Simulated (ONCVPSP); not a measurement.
# An ONCV potential for Si, from input to tests

Do these settings give a usable potential? It is generated, then checked for transferability, scattering, ghosts and hardness.

Method: ONCVPSP 4.0.1.1 (patched build), PBE, scalar-relativistic.

## Step 1: The atom and the settings

The settings as typed:

```
element                 : silicon (Si, Z = 14)
type                    : optimised norm-conserving Vanderbilt (ONCV)
frozen core             : [Ne]
valence charge          : 4
reference configuration : 3s2 3p2
partial waves           : 3s: rc 1.45 bohr, ncon 4, nbas 8, qcut 5 1/bohr, 2 projectors, debl 2.5 Ha; 3p: rc 2.05 bohr, ncon 5, nbas 8, qcut 3.5 1/bohr, 2 projectors, debl 1.9 Ha; d scattering state at 0.45 Ha: rc 2.05 bohr, ncon 4, nbas 8, qcut 4 1/bohr, 2 projectors, debl 2.4 Ha
local potential         : polynomial inside 1.10 bohr (lpopt 5, dvloc0 2 Ha)
core correction         : polynomial model core, fcfact 0.55
```

The nodes and maxima of the atom's own shells, from an earlier all-electron run, set the scale for the radii.

All-electron outer shells of the reference configuration (PBE, scalar-relativistic, ld1.x):

```
shell  level (eV)  outermost node (bohr)  outermost maximum (bohr)
   2s     -139.50                   0.15                      0.45
   2p      -95.56                      –                      0.39
   3s      -10.81                   0.72                      1.80
   3p       -4.08                   0.72                      2.17
```

## Step 2: Generating the potential

Si.dat

```
# ATOM AND REFERENCE CONFIGURATION
# atsym  z   nc   nv     iexc    psfile
  Si 14.00    3    2        4      upf
#
#   n    l    f
    1    0    2.00
    2    0    2.00
    2    1    6.00
    3    0    2.00
    3    1    2.00
#
# PSEUDOPOTENTIAL AND OPTIMIZATION
# lmax
    2
#
#   l,   rc,      ep,       ncon, nbas, qcut
    0    1.45    0.00    4    8    5.00
    1    2.05    0.00    5    8    3.50
    2    2.05    0.45    4    8    4.00
#
# LOCAL POTENTIAL
# lloc, lpopt,  rc(5),   dvloc0
    4    5    1.10    2.00
#
# VANDERBILT-KLEINMAN-BYLANDER PROJECTORs
# l, nproj, debl
    0    2    2.50
    1    2    1.90
    2    2    2.40
#
# MODEL CORE CHARGE
# icmod, fcfact, rcfact
    1    0.55    0.00
#
# LOG DERIVATIVE ANALYSIS
# epsh1, epsh2, depsh
   -2.00    5.00    0.02
#
# OUTPUT GRID
# rlmax, drl
    6.00    0.01
#
# TEST CONFIGURATIONS
# ncnf
    4
# nvcnf
#   n    l    f
    2
    3    0    2.00
    3    1    1.00
#
    2
    3    0    2.00
    3    1    0.00
#
    2
    3    0    1.00
    3    1    0.00
#
    2
    3    0    1.00
    3    1    3.00
#
```

Run with:

```
$ oncvpsp.x < Si.dat > Si.out
```

What the program wrote to Si.out (without the consistency checks and plot data):

```text
ONCVPSP  (Optimized Norm-Conservinng Vanderbilt PSeudopotential)
scalar-relativistic version 4.0.1.1, modified

#   n    l    f        energy (Ha)
    1    0    2.00    -6.5631993E+01
    2    0    2.00    -5.1265474E+00
    2    1    6.00    -3.5117357E+00
    3    0    2.00    -3.9736459E-01
    3    1    2.00    -1.4998149E-01

Reference configufation results
  iterations    26
  all-electron total energy (Ha)   -2.89836820D+02

Begin loop to  construct optimized pseudo wave functions
and semi-local pseudopoentials for all angular momenta

   Wellstate for l =  0  n =  5
     eigenvalue =   2.1026
     asymptotic potential =   2.6026
     half-point radius =  3.7190

Calculating optimized projector #   1

 for l=   0

    Fraction of norm inside rc  0.188123
    Optimizing pswf for qcut=   4.99 a_B^-1,  ecut=  12.47 Ha
    Residual kinetic energy error=  2.67D-04 Ha

    Energy error per electron        Cutoff
         Ha          eV             Ha
         0.01000     0.27211        4.98
         0.00100     0.02721        7.69
         0.00010     0.00272       49.05
         0.00001     0.00027       84.80

Calculating optimized projector #   2

 for l=   0

    Fraction of norm inside rc  0.097525
    Optimizing pswf for qcut=   4.99 a_B^-1,  ecut=  12.47 Ha
    Residual kinetic energy error=  8.64D-03 Ha

    Energy error per electron        Cutoff
         Ha          eV             Ha
         0.01000     0.27211       12.04
         0.00100     0.02721       20.71
         0.00010     0.00272      100.93
         0.00001     0.00027      118.57

   Wellstate for l =  1  n =  5
     eigenvalue =   1.7500
     asymptotic potential =   2.2500
     half-point radius =  4.3820

Calculating optimized projector #   1

 for l=   1

    Fraction of norm inside rc  0.300019
    Optimizing pswf for qcut=   3.51 a_B^-1,  ecut=   6.16 Ha
    Residual kinetic energy error=  2.43D-04 Ha

    Energy error per electron        Cutoff
         Ha          eV             Ha
         0.01000     0.27211        2.07
         0.00100     0.02721        3.13
         0.00010     0.00272        8.85
         0.00001     0.00027       33.88

Calculating optimized projector #   2

 for l=   1

    Fraction of norm inside rc  0.136418
    Optimizing pswf for qcut=   3.51 a_B^-1,  ecut=   6.16 Ha
    Residual kinetic energy error=  1.32D-03 Ha

    Energy error per electron        Cutoff
         Ha          eV             Ha
         0.01000     0.27211        3.89
         0.00100     0.02721        6.85
         0.00010     0.00272       48.24
         0.00001     0.00027       61.06

   Wellstate for l =  2  n =  4
     eigenvalue =   0.4500
     asymptotic potential =   0.9500
     half-point radius =  7.5398

   Wellstate for l =  2  n =  5
     eigenvalue =   2.8500
     asymptotic potential =   3.3500
     half-point radius =  3.5974

Calculating optimized projector #   1

 for l=   2

    Fraction of norm inside rc  0.162917
    Optimizing pswf for qcut=   4.00 a_B^-1,  ecut=   8.00 Ha
    Residual kinetic energy error=  2.28D-03 Ha

    Energy error per electron        Cutoff
         Ha          eV             Ha
         0.01000     0.27211        5.69
         0.00100     0.02721        9.92
         0.00010     0.00272       48.81
         0.00001     0.00027       57.83

Calculating optimized projector #   2

 for l=   2

    Fraction of norm inside rc  0.204074
    Optimizing pswf for qcut=   4.00 a_B^-1,  ecut=   8.00 Ha
    Residual kinetic energy error=  1.31D-01 Ha

    Energy error per electron        Cutoff
         Ha          eV             Ha
         0.01000     0.27211       13.97
         0.00100     0.02721       51.23
         0.00010     0.00272       70.02
         0.00001     0.00027       77.60

Construct Vanderbilt / Kleinmman-Bylander projectors

B matrix Hermiticity error, ll=   0
   1   2   -1.0084E-04

  Orthonormal projector coefficients -8.2815E+00  2.7965E+00

B matrix Hermiticity error, ll=   1
   1   2   -6.0272E-05

  Orthonormal projector coefficients  2.4493E+00  4.7493E-01

B matrix Hermiticity error, ll=   2
   1   2    3.5598E-05

  Orthonormal projector coefficients -3.6891E+00 -2.0155E+00

Model core correction analysis
  based on d2Exc/dn_idn_j

d2excae - all-electron derivatives

   -2.351182D-02   -1.294898D-02
   -1.415284D-02   -7.981264D-03

d2excps - pseudofunction derivatives with no core correction

   -2.636660D-02   -1.434852D-02
   -1.554958D-02   -8.561422D-03

rms 2nd derivative error    1.760394E-03

Polynomial model core charge

d2excps - pseudofunction derivatives with core correction

   -2.410236D-02   -1.334076D-02
   -1.454469D-02   -8.179791D-03

rms 2nd derivative error    4.168896E-04

Pseudoatom total energy   -3.774998

Diagnostic tests using Vanderbilt-Kleinman-Bylander pseudopotentials
  1 or more projectors used as specified by nproj input data

   l    rcore       rmatch      e in        delta e   norm test  slope test

   0   1.4509745   1.4950292  -0.3973646   0.0000001   1.0000414   1.0000329
run_diag: lschvkbbe ERROR   2   1   0  60  2.10263541E+00  1.84237187E+00
   0   1.4509745   1.4950292   2.1026354  -0.2602635   0.1658402   0.2154093

   1   2.0527811   2.1151080  -0.1499815  -0.0000000   1.0000146   0.9999607
   1   2.0527811   2.1151080   1.7500185   0.0000037   1.0001308   1.0001308

   2   2.0527811   2.1151080   0.4500000   0.0000041   1.0000219   1.0000219
   2   2.0527811   2.1151080   2.8500000   0.0000323   1.0000984   1.0000984

 Testing for bound ghosts
   n   l    E NL Schr. Eq   E Basis Diag.   E Cutoff

       0                       -3.559217    123.33  WARNING - GHOST(-)
   1   0       -0.397364       -0.370415    123.33

   2   1       -0.149982       -0.139549     71.39

 Testing for highly-localized positive-energy ghosts
       l    <radius>/rc     E Basis Diag.   E Cutoff

Test configuration 0

   n   l     f        eae           eps        diff
   1   0  2.0000  -65.63199305
   2   0  2.0000   -5.12654738
   2   1  6.0000   -3.51173570
   3   0  2.0000   -0.39736459   -0.39736445    1.36D-07
   3   1  2.0000   -0.14998149   -0.14998151   -2.18D-08

    Total energies and differences
      AE_ref= -2.89836820D+02  AE_tst= -2.89836820D+02  dif=  0.00D+00
      PS_ref= -3.77499782D+00  PS_tst= -3.77499782D+00  dif=  4.88D-15
      PSP excitation error= -4.88D-15

Test configuration 1

   n   l     f        eae           eps        diff
   1   0  2.0000  -65.98789348
   2   0  2.0000   -5.47570426
   2   1  6.0000   -3.86146401
   3   0  2.0000   -0.69950321   -0.69935592    1.47D-04
   3   1  1.0000   -0.42834919   -0.42824244    1.07D-04

    Total energies and differences
      AE_ref= -2.89836820D+02  AE_tst= -2.89552380D+02  dif=  2.84D-01
      PS_ref= -3.77499782D+00  PS_tst= -3.49057861D+00  dif=  2.84D-01
      PSP excitation error=  2.11D-05

Test configuration 2

   n   l     f        eae           eps        diff
   1   0  2.0000  -66.43699071
   2   0  2.0000   -5.90942986
   2   1  6.0000   -4.29635628
   3   0  2.0000   -1.04868596   -1.04803163    6.54D-04

    Total energies and differences
      AE_ref= -2.89836820D+02  AE_tst= -2.88964655D+02  dif=  8.72D-01
      PS_ref= -3.77499782D+00  PS_tst= -2.90312562D+00  dif=  8.72D-01
      PSP excitation error=  2.93D-04

Test configuration 3

   n   l     f        eae           eps        diff
   1   0  2.0000  -67.01663042
   2   0  2.0000   -6.46352154
   2   1  6.0000   -4.85157200
   3   0  1.0000   -1.45115744   -1.44912752    2.03D-03

    Total energies and differences
      AE_ref= -2.89836820D+02  AE_tst= -2.87716225D+02  dif=  2.12D+00
      PS_ref= -3.77499782D+00  PS_tst= -1.65587523D+00  dif=  2.12D+00
      PSP excitation error=  1.47D-03

Test configuration 4

   n   l     f        eae           eps        diff
   1   0  2.0000  -65.69471830
   2   0  2.0000   -5.18736989
   2   1  6.0000   -3.57216206
   3   0  1.0000   -0.42488424   -0.42492006   -3.58D-05
   3   1  3.0000   -0.17157127   -0.17153894    3.23D-05

    Total energies and differences
      AE_ref= -2.89836820D+02  AE_tst= -2.89586398D+02  dif=  2.50D-01
      PS_ref= -3.77499782D+00  PS_tst= -3.52453313D+00  dif=  2.50D-01
      PSP excitation error= -4.23D-05
```

It took 4.5 s on 1 thread of Neoverse-N1, shared host.

Partial waves on a coarse radial grid (AE all-electron, PS pseudo):

```csv
r (bohr),3s AE,3s PS
0.103,0.1160,0.0154
0.205,-0.1423,0.0349
0.308,-0.3073,0.0608
0.410,-0.3343,0.0933
0.513,-0.2651,0.1340
0.615,-0.1445,0.1835
0.718,-0.0020,0.2431
0.820,0.1401,0.3086
0.923,0.2732,0.3768
1.025,0.3889,0.4434
1.128,0.4873,0.5091
1.230,0.5664,0.5720
1.332,0.6287,0.6292
1.435,0.6759,0.6758
1.538,0.7086,0.7086
1.640,0.7284,0.7284
1.743,0.7374,0.7374
1.845,0.7370,0.7370
1.948,0.7289,0.7289
2.050,0.7147,0.7147
2.153,0.6954,0.6953
2.255,0.6724,0.6724
2.358,0.6464,0.6464
2.460,0.6187,0.6186
2.562,0.5896,0.5896
2.665,0.5597,0.5596
```

Densities times 4π (e/bohr³); a dash where the program caps the true core:

```
r (bohr)  pseudo valence  true core  model core
   0.103         0.04776          –       11.92
   0.308          0.1031          –       11.44
   0.513          0.2039          –       9.532
   0.718          0.3477          –       6.303
   0.923          0.4999      3.875       3.058
   1.128          0.6143      1.046       1.032
   1.332          0.6802     0.2859      0.2859
   1.538          0.6652    0.07858     0.07858
   1.743          0.5845    0.02204     0.02204
   1.948          0.4797    0.00627     0.00627
   2.153          0.3766   0.001804    0.001804
   2.358          0.2874  0.0005247   0.0005247
   2.562          0.2155  0.0001548   0.0001548
```

## Step 3: The configuration tests of the same run

Energies count from the reference configuration 3s2 3p2; the error is all-electron less pseudo.

| valence configuration | charge | ΔE all-electron (eV) | error AE − PS (meV) |
| --- | --- | --- | --- |
| 3s2 3p1 | +1 | 7.740 | +0.6 |
| 3s2 3p0 | +2 | 23.733 | +8.0 |
| 3s1 3p0 | +3 | 57.704 | +40 |
| 3s1 3p3 | 0 | 6.814 | -1.2 |

## Step 4: Does it scatter like the atom?

Taken from the files of the generation run. The phase is arctan(r·R′/R) of the radial function R, unwrapped, with energies in Ha. A pole is an energy at which the radial function vanishes at the test radius. The pseudo phase is shifted by a multiple of π to meet the all-electron one at the reference energy. Levels narrower than the energy grid can be missing from the poles. The last column is the largest difference on the grid between −0.5 and +0.5 Ha.

```tsv
channel	radius (bohr)	reference (Ha)	poles AE	poles PS	window around the reference with phases within 0.05 rad (Ha)	largest difference near zero (rad)
s	1.47	-0.40	3.98	4.00	the whole range	0.000
p	2.08	-0.15	1.29	1.29	below 3.1	0.000
d	2.08	0.45	1.66	1.66	the whole range	0.001
```

Phases (rad) along the scan:

| E (Ha) | d AE | d PS | p AE | p PS |
| --- | --- | --- | --- | --- |
| -1.98 | 1.263 | 1.262 | 1.197 | 1.195 |
| -1.62 | 1.223 | 1.222 | 1.123 | 1.121 |
| -1.26 | 1.166 | 1.165 | 1.000 | 0.998 |
| -0.90 | 1.076 | 1.075 | 0.755 | 0.753 |
| -0.54 | 0.915 | 0.914 | 0.183 | 0.182 |
| -0.18 | 0.568 | 0.567 | -0.676 | -0.676 |
| 0.18 | -0.203 | -0.203 | -1.150 | -1.150 |
| 0.54 | -0.947 | -0.947 | -1.362 | -1.363 |
| 0.90 | -1.282 | -1.283 | -1.481 | -1.482 |
| 1.26 | -1.450 | -1.450 | -1.564 | -1.564 |
| 1.62 | -1.560 | -1.561 | -1.634 | -1.634 |
| 1.98 | -1.655 | -1.656 | -1.706 | -1.707 |
| 2.34 | -1.766 | -1.767 | -1.799 | -1.800 |
| 2.70 | -1.952 | -1.952 | -1.952 | -1.959 |
| 3.06 | -2.455 | -2.456 | -2.307 | -2.356 |
| 3.42 | -3.700 | -3.707 | -3.285 | -3.468 |
| 3.78 | -4.266 | -4.272 | -4.089 | -4.192 |
| 4.14 | -4.453 | -4.458 | -4.362 | -4.426 |
| 4.50 | -4.545 | -4.550 | -4.484 | -4.535 |
| 4.86 | -4.603 | -4.607 | -4.554 | -4.602 |

## Step 5: Plane-wave cutoff and ghosts

Read off the output, the cutoffs (Ha) at which the residual kinetic energy of the hardest occupied pseudo-wave falls to 1 and 0.1 mHa per electron: 7.7 Ha and 49 Ha.

The program's own ghost test: GHOST(-) flagged for s at -96.9 eV; no localised positive-energy state flagged.

Cutoff (Ha) at which the first wave of each channel reaches a given error (Ha per electron):

| error | s | p | d |
| --- | --- | --- | --- |
| 1.0e-02 | 5.0 | 2.1 | 5.7 |
| 3.2e-03 | 6.5 | 2.6 | 7.5 |
| 1.0e-03 | 7.7 | 3.1 | 9.9 |
| 3.2e-04 | 9.8 | 4.5 | 29.3 |
| 1.0e-04 | 49.1 | 8.9 | 48.8 |
| 3.2e-05 | 76.7 | 18.9 | 54.0 |
| 1.0e-05 | 84.8 | 33.9 | 57.8 |

## Step 6: Results

```
                                                quantity                 value
  cutoffs for 1 and 0.1 mHa per electron, occupied waves      7.7 Ha and 49 Ha
                                            bound ghosts        s at -96.85 eV
                                          GHOST(+) flags    none at low energy
                            largest test error (AE − PS)  +40 meV, for 3s1 3p0
largest phase difference near zero energy, channels read             0.001 rad
 rms error of d²Exc/dn², without and with the model core     1.76 and 0.42 mHa
```

**Reading.** It has a bound ghost (s), a state that the atom doesn't have, and that rules the file out. By total energies transferability is fair: the largest error is 40 meV on 57.7 eV, for 3s1 3p0. That test lies far up in energy; among those under 40 eV, nearer to bonding, the largest error is 8.0 meV. It counts as soft on the atom at that tolerance, with 7.7 Ha needed at the looser tolerance. The tighter tolerance needs 49 Ha, and converged work needs a cutoff nearer that. At the looser tolerance the 3s wave is the slowest; 3p needs 3 Ha. That counts occupied waves only; other projectors can need more. Near zero energy the phases of the channels with partial waves agree within 0.001 rad. All of this concerns the isolated atom, not yet a solid.
